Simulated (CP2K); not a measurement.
# CH5ClOSi2: GFN2-xTB

Aim: the energy change on altering one bond length of CH5ClOSi2 at GFN2-xTB, from 2 runs. 

The results are computed with CP2K 2026.2.

4 further runs of the same task are left out: 3 that didn't finish, 1 set aside as unsound or not needed.

## 1. The structure to begin with

The species is CH5ClOSi2 (10 atoms), meant as a singlet with charge 0. The coordinates come from a GFN2-xTB relaxation.

Bond lengths: O1–Si2 1.596 Å, Si2–C3 1.837 Å, C3–Si4 2.005 Å, Si4–Cl5 2.177 Å, O1–H6 0.984 Å, Si2–H7 1.448 Å, C3–H8 1.089 Å, C3–H9 1.086 Å, Si4–H10 1.488 Å. Some angles: O1–Si2–C3 116.9°, Si2–C3–Si4 104.8°, C3–Si4–Cl5 100.6°, O1–Si2–H7 111.6°, C3–Si2–H7 127.4°, Si2–O1–H6 116.5°, Si2–C3–H8 113.0°, Si2–C3–H9 114.9°, Si4–C3–H8 108.3°, Si4–C3–H9 107.3°.

## 2. A single-point energy at GFN2-xTB

job.inp

```
&FORCE_EVAL
   METHOD QS
   &DFT
      CHARGE 0
      MULTIPLICITY 1
      &QS
         METHOD XTB
         EPS_DEFAULT 1.0E-10
         &XTB
            GFN_TYPE TBLITE
            &TBLITE
               METHOD GFN2
            &END
            CHECK_ATOMIC_CHARGES F
         &END
      &END
      # cluster boundary conditions
      &POISSON
         PERIODIC NONE
         POISSON_SOLVER ANALYTIC
      &END
      # self-consistent field
      &SCF
         SCF_GUESS ATOMIC
         EPS_SCF 1.0E-06
         MAX_SCF 150
         ADDED_MOS 8
         &DIAGONALIZATION
            ALGORITHM STANDARD
         &END
         &MIXING
            METHOD DIRECT_P_MIXING
            ALPHA 0.4
         &END
         &SMEAR ON
            METHOD FERMI_DIRAC
            ELECTRONIC_TEMPERATURE [K] 300
         &END
      &END
      &PRINT
         &MOMENTS
            PERIODIC F
            REFERENCE COM
            MAX_MOMENT 1
         &END
         &MO ON
            ENERGIES T
            OCCUPATION_NUMBERS T
            NDIGITS 6
            &EACH
               QS_SCF 0
            &END
            ADD_LAST NUMERIC
         &END
         &HIRSHFELD OFF
         &END
      &END
   &END
   &SUBSYS
      &CELL
         ABC [angstrom] 15.5 16.3 15
         PERIODIC NONE
      &END
      &COORD
         O     -1.634140    -0.495850    -1.040020
         Si    -0.410730    -1.162860    -0.262800
         C      0.263120    -0.239650     1.175510
         Si     1.169290     1.361280     0.378880
         Cl    -0.446500     2.171500    -0.834490
         H     -1.582490     0.474710    -1.190420
         H      0.280770    -2.131320    -1.088360
         H     -0.510800     0.108630     1.857680
         H      1.006940    -0.777160     1.756460
         H      1.864540     0.690710    -0.752440
      &END
      &TOPOLOGY
         &CENTER_COORDINATES
         &END
      &END
   &END
&END

&GLOBAL
   PROJECT_NAME job
   RUN_TYPE ENERGY
   PRINT_LEVEL MEDIUM
&END
```

The run is started by

```
$ OMP_NUM_THREADS=1 cp2k.psmp -i job.inp > job.out 2>&1
```

Log:

```text
CP2K| version string:                                       CP2K version 2026.2
[...]
 GLOBAL| Method name                                                        CP2K
[...]
 GLOBAL| Run type                                                         ENERGY
[...]
                             - Atoms:                                         10
[...]
                             - Spherical basis functions:                     40
[...]
 Number of electrons:                                                         30
[...]
  *** SCF run converged in    26 steps ***
[...]
  Fermi energy:                                                -0.28861952351135
[...]
 TB_DIPOLE| Moment [Debye]          1.29259855      -3.83303537       2.06493274
 TB_DIPOLE| Derivative [a.u.]       0.00000000       0.00000000       0.00000000
[...]
 ENERGY| Total FORCE_EVAL ( QS ) energy [hartree]            -16.761702777679034
[...]
```

Wall time 0.46 s (1 thread of Arm Neoverse N1, shared host); peak memory 0.14 GiB.

## 3. The distorted shape

molecule.inp

```
&FORCE_EVAL
  METHOD Quickstep
  &DFT
    &QS
      METHOD XTB
      EPS_DEFAULT 1.0E-10
      &XTB
        GFN_TYPE TBLITE
        &TBLITE
          METHOD GFN2
        &END TBLITE
        CHECK_ATOMIC_CHARGES F
      &END XTB
    &END QS
    ! no periodic images
    &POISSON
      PERIODIC NONE
      POISSON_SOLVER ANALYTIC
    &END POISSON
    &SCF
      SCF_GUESS ATOMIC
      EPS_SCF 1.0E-06
      MAX_SCF 150
      ADDED_MOS 8
      &DIAGONALIZATION
        ALGORITHM STANDARD
      &END DIAGONALIZATION
      &MIXING
        METHOD DIRECT_P_MIXING
        ALPHA 0.4
      &END MIXING
      &SMEAR ON
        METHOD FERMI_DIRAC
        ELECTRONIC_TEMPERATURE [K] 300
      &END SMEAR
    &END SCF
    ! extra output
    &PRINT
      &MOMENTS
        PERIODIC F
        REFERENCE COM
        MAX_MOMENT 1
      &END MOMENTS
      &MO ON
        ENERGIES T
        OCCUPATION_NUMBERS T
        NDIGITS 6
        &EACH
          QS_SCF 0
        &END EACH
        ADD_LAST NUMERIC
      &END MO
      &HIRSHFELD OFF
      &END HIRSHFELD
    &END PRINT
  &END DFT
  &SUBSYS
    ! vacuum box
    &CELL
      ABC 15.5 16.3 15.1
      PERIODIC NONE
    &END CELL
    &COORD
      O     -1.782930    -0.388329    -1.156231
      Si    -0.559520    -1.055339    -0.379011
      C      0.114330    -0.132129     1.059299
      Si     1.020500     1.468801     0.262669
      Cl    -0.595290     2.279021    -0.950701
      H     -1.731280     0.582231    -1.306631
      H      0.131980    -2.023799    -1.204571
      H     -0.659590     0.216151     1.741469
      H      1.006940    -0.777160     1.756460
      H      1.715750     0.798231    -0.868651
    &END COORD
    &TOPOLOGY
      &CENTER_COORDINATES
      &END CENTER_COORDINATES
    &END TOPOLOGY
  &END SUBSYS
&END FORCE_EVAL

&GLOBAL
  PROJECT_NAME molecule
  RUN_TYPE ENERGY
  PRINT_LEVEL MEDIUM
&END GLOBAL
```

The run is started by

```
$ OMP_NUM_THREADS=1 cp2k.psmp molecule.inp > molecule.out
```

Log:

```text
CP2K| version string:                                       CP2K version 2026.2
[...]
 GLOBAL| Method name                                                        CP2K
[...]
 GLOBAL| Run type                                                         ENERGY
[...]
                             - Atoms:                                         10
[...]
                             - Spherical basis functions:                     40
[...]
 Number of electrons:                                                         30
[...]
  *** SCF run converged in    29 steps ***
[...]
  Fermi energy:                                                -0.28909753410386
[...]
 TB_DIPOLE| Moment [Debye]          1.13398130      -3.74566411       1.96492596
 TB_DIPOLE| Derivative [a.u.]       0.00000000       0.00000000       0.00000000
[...]
 ENERGY| Total FORCE_EVAL ( QS ) energy [hartree]            -16.743893847710176
[...]
```

Wall time 0.48 s (1 thread of Arm Neoverse N1, shared host); peak memory 0.14 GiB.

## 4. Results

At GFN2-xTB:

| quantity | value |
| --- | --- |
| first shape: total energy | -16.76170 Eh |
| first shape: dipole moment (from atomic charges alone) | 4.54 D |
| first shape: HOMO energy | -8.43 eV |
| first shape: LUMO energy | -7.28 eV |
| first shape: HOMO–LUMO gap | 1.15 eV |
| distorted shape: total energy | -16.74389 Eh |
| distorted shape: dipole moment (from atomic charges alone) | 4.38 D |
| distorted shape: HOMO energy | -8.44 eV |
| distorted shape: LUMO energy | -7.29 eV |
| distorted shape: HOMO–LUMO gap | 1.15 eV |
| energy change with the C3–H9 bond stretched from 1.086 to 1.303 Å | 0.485 eV |

With the C3–H9 bond stretched from 1.086 to 1.303 Å the energy rises by 0.48 eV (46.8 kJ/mol). The dipole (first shape) comes from point charges on the atoms alone, without atomic dipoles, so it is partial. The dipole (distorted shape) comes from point charges on the atoms alone, without atomic dipoles, so it is partial.
